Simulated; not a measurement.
# C7NO16: the cost of one run

Program: an electronic-structure code. Level of theory: DFT, PBE, plane-wave PAW, default files, scalar-relativistic, as far as a step names no other. These are calculated values, not measurements.

## Step 1: Starting point

Symmetry: P1, No. 1, triclinic system. The conventional cell has a = 6.735 Å, b = 6.735 Å, c = 11.622 Å, α = 100.44°, β = 100.44°, γ = 111.99°. Around N (site symmetry 1) lie 2 O at 1.17 to 1.18 Å. C (site symmetry 1) has 2 O at 1.17 to 1.18 Å as nearest neighbours. Only part of the 24 independent sites is listed.

As a file:

```xyz
24
Lattice="0.0000 3.7668 5.5833 10.9947 0.0000 5.5833 10.9947 3.7668 0.0000" Properties=species:S:1:pos:R:3 pbc="T T T"
N     7.2978    4.6606    6.1543
C    18.2925    4.6606    6.1543
C     3.6968    2.8730    3.3627
C    14.6915    2.8730    3.3627
C     9.1942    2.7772    3.3627
C    20.1888    6.5440    8.9459
C     1.8005    0.9896    0.5710
C    12.7952    4.7564    6.1543
O     6.2166    5.0012    5.8547
O    17.2113    5.0012    5.8547
O     4.7781    2.5324    3.0631
O    15.7727    6.2992    8.6464
O    10.2754    3.1178    3.0631
O    10.2754    3.1178    8.6464
O    11.7139    0.6490    5.8547
O    11.7139    4.4158    5.8547
O     8.3840    4.3196    6.4604
O    19.3787    4.3196    6.4604
O     2.6107    3.2141    3.6688
O    13.6054    3.2141    3.6688
O     8.1080    2.4362    3.6688
O    19.1027    6.2030    9.2520
O     2.8866    1.3307    0.8771
O    13.8813    5.0975    6.4604
```

Atom 1 of the input is the impurity.

## Step 2: First run, atoms as given

Contents of input.yaml:

```yaml
crystal:
  lattice:
    - [0.0, 3.766817, 5.583264]
    - [10.994667, 0.0, 5.583264]
    - [10.994667, 3.766817, 0.0]
  atoms:
    - { symbol: "N", position: [0.8378995, 0.2643775, 0.3993825] }
    - { symbol: C, position: [0.3378995, 0.7643775, 0.8993825] }
    - { symbol: C, position: [0.5143775, 0.0878995, 0.2483405] }
    - { symbol: C, position: [0.0143775, 0.5878995, 0.7483405] }
    - { symbol: C, position: [0.2516595, 0.3506175, 0.4856225] }
    - { symbol: C, position: [0.7516595, 0.8506175, 0.9856225] }
    - { symbol: C, position: [0.1006175, 0.0016595, 0.1621005] }
    - { symbol: C, position: [0.6006175, 0.5016595, 0.6621005] }
    - { symbol: O, position: [0.905456, 0.143166, 0.422255] }
    - { symbol: O, position: [0.405456, 0.643166, 0.922255] }
    - { symbol: O, position: [0.393166, 0.155456, 0.279123] }
    - { symbol: O, position: [0.893166, 0.655456, 0.779123] }
    - { symbol: O, position: [0.220877, 0.327745, 0.606834] }
    - { symbol: O, position: [0.720877, 0.827745, 0.106834] }
    - { symbol: O, position: [0.077745, 0.970877, 0.094544] }
    - { symbol: O, position: [0.577745, 0.470877, 0.594544] }
    - { symbol: O, position: [0.770646, 0.386454, 0.376096] }
    - { symbol: O, position: [0.270646, 0.886454, 0.876096] }
    - { symbol: O, position: [0.636454, 0.020646, 0.216804] }
    - { symbol: O, position: [0.136454, 0.520646, 0.716804] }
    - { symbol: O, position: [0.283196, 0.373904, 0.363546] }
    - { symbol: O, position: [0.783196, 0.873904, 0.863546] }
    - { symbol: O, position: [0.123904, 0.033196, 0.229354] }
    - { symbol: O, position: [0.623904, 0.533196, 0.729354] }
total_charge: 1
kpoints:
  mp_grid: { grid: [3, 3, 3] }
scf:
  occupations: { method: fermi_dirac, width: 0.01 }
hamiltonian:
  xc: pbe
  pseudopotentials: { kind: paw }
output:
  forces: true
  stress: true
  populations: true
  efg:
    quadrupole_moments_barn: { "N": 0.02044, O: -0.02558 }
    contact_densities: true
```

Command:

```sh
$ dft run input.yaml --threads 1 --pin off --max-ram 3072MiB --backend cpu --events-out ev --progress --plain --runs-dir out
```

What time and memory should one allow on 1 thread of Arm Neoverse V1, shared host?

About 2.2 min, with a peak of 0.9 GiB.
